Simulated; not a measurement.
# Si4Ni3Pt: one candidate of a structure search, part 3 of 3

Aim: relax a trial structure of Si4Ni3Pt and see where it ends.

DFT PBE, scalar-relativistic, plane waves, PAW.

**6. Changed: ecutwfc 200 eV, eigensolver.kind davidson**

input.yaml reads:

```yaml
crystal:
  lattice:
    - [3.2802939485, 1.8938785942, 2.6678331338]
    - [-3.2802939485, 1.8938785942, 2.6678331338]
    - [0.0, -3.7877571884, 2.6678331338]
  atoms:
    - { symbol: Si, position: [0.3440462836, 0.8429246307, 0.1313893572] }
    - { symbol: Si, position: [0.1313893572, 0.3440462836, 0.8429246307] }
    - { symbol: Si, position: [0.8429246307, 0.1313893572, 0.3440462836] }
    - { symbol: Si, position: [0.6698467515, 0.6698467515, 0.6698467515] }
    - { symbol: Ni, position: [0.6561042118, 0.1582918279, 0.8464760221] }
    - { symbol: Ni, position: [0.8464760221, 0.6561042118, 0.1582918279] }
    - { symbol: Ni, position: [0.1582918279, 0.8464760221, 0.6561042118] }
    - { symbol: Pt, position: [0.3509209155, 0.3509209155, 0.3509209155] }
basis:
  ecutwfc: "200 eV"
kpoints:
  mp_grid: { grid: [12, 12, 12] }
hamiltonian:
  xc: pbe
scf:
  occupations: { method: gaussian, width: 0.1 }
  eigensolver: { kind: davidson }
output:
  forces: true
  eigenvalues: true
  stress: true
```

Launch:

```
> dft run input.yaml --threads 4 --pin off --max-ram 8192MiB --backend cpu --events-out ev --progress --plain --runs-dir out
```

What it wrote, shortened:

```text
Warning: basis.ecutwfc = 200 eV is below the records' recommended 420 eV, and the density's cutoff is lower with it unless basis.ecutrho_ratio is high enough to keep the records' density cutoff: compare with a run at a higher cutoff
Warning: RAYON_NUM_THREADS=4 ignored (pool sized by the plan → 4); use --threads N
[...]
Pseudopotentials: kind: paw
Pseudopotential: Si, paw, valence charge 4, recommended cutoff 420 eV (normal), Si.paw
Pseudopotential: Ni, paw, valence charge 18, recommended cutoff 420 eV (normal), Ni.paw
[...]
  atom   2  Si     0.05440774     0.07826164     0.04066472
  atom   3  Si    -0.09498044     0.00798766     0.04066472
  atom   4  Si     0.00000000     0.00000000    -0.05501749
  atom   5  Ni    -0.08285717    -0.30604552    -0.19694400
  atom   6  Ni     0.30647178     0.08126635    -0.19694400
  atom   7  Ni    -0.22361461     0.22477917    -0.19694400
  atom   8  Pt     0.00000000     0.00000000     0.52394974
[...]
--- Stress (GPa, compression-positive) ---
        1.104828      -0.000000      -0.000000
        0.000000       1.104828       0.000000
       -0.000000       0.000000       1.384946
  P = ⅓ Tr σ = 1.1982 GPa (11.982 kbar)
--- Band table (eV; the first three rows and the last of 294) ---
[...]
```

It took 35 s on 4 threads of Intel Xeon at 2.70GHz, shared host; peak memory 0.61 GiB.

```tsv
run	ending	energy change	pressure (GPa)	gap (eV)	force (eV/Å)	cycles	time
step 5	converged	0	0.0	0.00	0.01	-	2.8 min
variant	converged	+6.98 eV/atom	1.2	0.00	0.52	8	35 s
```

Changing the cutoff and solver moves the energy by +6.98 eV/atom, and the pressure goes from 0.0 to 1.2 GPa and the largest force goes from 0.01 to 0.52 eV/Å. The lower cutoff gives the higher energy: the smaller basis describes the state less well. The log warns that the cutoff is under what these potentials recommend, so the shift is basis error. The variant is not converged in its settings.

**7. What came out**

What follows sums up all 3 parts. Changes of volume or cell count from the first structure of part 1.

| quantity | value |
| --- | --- |
| symmetry at the end (tolerance 0.05 Å) | space group R3 (No. 146) |
| conventional cell | a = 6.561 Å, b = 6.561 Å, c = 8.003 Å, α = 90.00°, β = 90.00°, γ = 120.00° |
| volume | 12.43 Å³/atom |
| energy over the elements | -0.36 eV/atom |
| gap on the mesh | none (metal) |

What this shows: The space group R3 (No. 146) is kept, and the volume per atom shrinks by 7.1 % from the first guess. It lies below the elements, which doesn't yet make it stable: competing phases were not computed in this session. No finished test with a distortion of lower symmetry is shown, so the end may be a saddle point. Spin-orbit coupling is left out for Pt. A spin-polarised run here lost its starting moments, which speaks against magnetism, though one start doesn't rule it out. Other magnetic orders were not searched.
